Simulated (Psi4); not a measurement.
**CHAlFO+ (SMILES [O+]#[C][AlH][F]): FNO-MP3/2ZaPa-NR (Cholesky decomposition)**

Aim: the energy difference between two shapes of CHAlFO+ at FNO-MP3/2ZaPa-NR (Cholesky decomposition), from 2 runs. 

Program for the calculation: Psi4 1.11.

4 further runs of the same task are left out: 4 set aside as unsound or not needed.

**1. The molecule**

CHAlFO+: 5 atoms, total charge +1, spin state singlet. SMILES: `[O+]#[C][AlH][F]`. Geometry: a GFN2-xTB relaxation, a rough one for these elements and not checked as a minimum.

Bond lengths: O1–C2 1.103 Å, C2–Al3 2.205 Å, Al3–F4 1.616 Å, Al3–H5 1.492 Å. Angles: O1–C2–Al3 171.0°, C2–Al3–F4 96.6°, C2–Al3–H5 117.4°, F4–Al3–H5 146.0°.

**2. The energy at FNO-MP3/2ZaPa-NR (Cholesky decomposition)**

Contents of chalfo.xyz:

```xyz
5
CHAlFO
O      0.875470    -1.765280     1.316800
C      0.590070    -0.886690     0.714870
Al    -0.292060     0.719910    -0.510680
F     -1.742320     0.033220    -0.702740
H      0.568840     1.898850    -0.818240
```

Contents of run.py:

```python
import numpy as np
from ase.calculators.psi4 import Psi4
from ase.io import read

mol = read('chalfo.xyz')
calc = Psi4(atoms=mol, method='fno-mp3', basis='2ZaPa-NR', memory='1600MB', num_threads=1, charge=1, multiplicity=1, label='psi4-calc', reference='rhf')
calc.psi4.set_options({'scf_type': 'cd', 'mp_type': 'conv'})
mol.calc = calc

print(f'energy: {mol.get_potential_energy():.6f} eV')
```

On the command line:

```console
$ python run.py
```

psi4-calc.dat:

```text
[...]
  Running in c1 symmetry.
[...]
  Nuclear repulsion =  125.006586218126358
[...]
  Multiplicity = 1
[...]
  Nalpha       = 18
  Nbeta        = 18
[...]
    Number of basis functions: 87
[...]
   @RHF iter   1:  -454.43168256853187   -1.05490e+00   5.51857e-03 ADIIS/DIIS
[...]
   @RHF iter  12:  -454.53298126641431   -1.03455e-11   6.09609e-09 DIIS
[...]
    Orbital Energies [Eh]
    ---------------------
    Doubly Occupied:
       1A    -58.790957     2A    -26.476191     3A    -20.940736
       4A    -11.648748     5A     -5.202096     6A     -3.516468
       7A     -3.515605     8A     -3.513658     9A     -1.803289
      10A     -1.771144    11A     -1.064449    12A     -0.941615
      13A     -0.903996    14A     -0.903640    15A     -0.885297
      16A     -0.846711    17A     -0.842464    18A     -0.740458
[...]
  @RHF Final Energy:  -454.53298126641431
   => Energetics <=
    Nuclear Repulsion Energy =            125.0065862181263583
    One-Electron Energy =                -870.4640883403163798
    Two-Electron Energy =                 290.9245208557757110
    Total Energy =                       -454.5329812664143105
[...]
 Multipole Moments:
 ------------------------------------------------------------------------------------
     Multipole            Electronic (a.u.)      Nuclear  (a.u.)        Total (a.u.)
 ------------------------------------------------------------------------------------
 L = 1.  Multiply by 2.5417464519 to convert [e a0] to [Debye]
 Dipole X            :         -0.9031579            2.2126737            1.3095157
 Dipole Y            :          0.0701003            0.8632822            0.9333825
 Dipole Z            :         -0.3995753            0.3966774           -0.0028979
 Magnitude           :                                                    1.6081178
[...]
      * MP2 total energy:                   -455.100841119478
[...]
      * MP2 total energy:                   -455.100841119478
[...]
      * MP3 total energy:                   -455.097769510784
[...]
```

On the terminal:

```text
energy: -12383.841085 eV
```

Wall time 7.8 s (1 thread of Intel Xeon 6975P-C (Granite Rapids), shared host); peak memory 0.67 GiB.

**3. The distorted shape**

Contents of chalfo.inp:

```
memory 1600 mb

molecule molecule1 {
  1 1
  O      1.59862515    -3.30087911     2.52585707
  C      1.06423706    -1.87306630     1.32742867
  Al    -0.54648234     1.41712641    -0.83256609
  F     -3.29769303    -0.09525165    -1.57785328
  H      1.32167445     3.70764077    -1.37552220
  units au
  symmetry c1
}

set {
  basis     2ZaPa-NR
  reference rhf
  scf_type  cd
  mp_type   conv
}

E, wfn = energy('fno-mp3', return_wfn=True)
```

On the command line:

```console
$ psi4 -n 1 chalfo.inp chalfo.out
```

chalfo.out:

```text
[...]
  Running in c1 symmetry.
[...]
  Nuclear repulsion =  123.816625579648289
[...]
  Multiplicity = 1
[...]
  Nalpha       = 18
  Nbeta        = 18
[...]
    Number of basis functions: 87
[...]
   @RHF iter   1:  -454.41196337956484   -9.55932e-01   5.40979e-03 ADIIS/DIIS
[...]
   @RHF iter  12:  -454.50934112703959   -4.37694e-12   3.48509e-09 DIIS
[...]
    Orbital Energies [Eh]
    ---------------------
    Doubly Occupied:
       1A    -58.810935     2A    -26.462890     3A    -20.932088
       4A    -11.619040     5A     -5.214865     6A     -3.530132
       7A     -3.528874     8A     -3.525399     9A     -1.857385
      10A     -1.741235    11A     -1.062073    12A     -0.941947
      13A     -0.940622    14A     -0.925597    15A     -0.858255
      16A     -0.822289    17A     -0.819477    18A     -0.726904
[...]
  @RHF Final Energy:  -454.50934112703959
   => Energetics <=
    Nuclear Repulsion Energy =            123.8166255796482886
    One-Electron Energy =                -868.0119169904310183
    Two-Electron Energy =                 289.6859502837431251
    Total Energy =                       -454.5093411270395904
[...]
 Multipole Moments:
 ------------------------------------------------------------------------------------
     Multipole            Electronic (a.u.)      Nuclear  (a.u.)        Total (a.u.)
 ------------------------------------------------------------------------------------
 L = 1.  Multiply by 2.5417464519 to convert [e a0] to [Debye]
 Dipole X            :         -0.9794885            2.3269523            1.3474638
 Dipole Y            :          0.1323740            0.9529174            1.0852915
 Dipole Z            :         -0.2107038            0.5367101            0.3260062
 Magnitude           :                                                    1.7606238
[...]
      * MP2 total energy:                   -455.063652994237
[...]
      * MP2 total energy:                   -455.063652994237
[...]
      * MP3 total energy:                   -455.065873976424
[...]
```

Run time: 7.8 s. Hardware: 1 thread of Intel Xeon 6975P-C (Granite Rapids), shared host; peak memory 0.65 GiB.

**4. What came out**

At FNO-MP3/2ZaPa-NR (Cholesky decomposition):

| quantity | value |
| --- | --- |
| first shape: total energy | -455.09777 Eh |
| first shape: HOMO energy (Hartree–Fock orbitals) | -20.15 eV |
| first shape: LUMO energy (Hartree–Fock orbitals) | -5.23 eV |
| first shape: HOMO–LUMO gap (Hartree–Fock orbitals) | 14.91 eV |
| first shape: correlation energy | -564.8 mEh |
| distorted shape: total energy | -455.06587 Eh |
| distorted shape: HOMO energy (Hartree–Fock orbitals) | -19.78 eV |
| distorted shape: LUMO energy (Hartree–Fock orbitals) | -5.16 eV |
| distorted shape: HOMO–LUMO gap (Hartree–Fock orbitals) | 14.62 eV |
| distorted shape: correlation energy | -556.5 mEh |
| energy change with the atoms displaced | 0.868 eV |

In words: With the atoms displaced the energy rises by 0.87 eV (83.7 kJ/mol). The first shape isn't relaxed at this level, so the change isn't measured from a minimum.
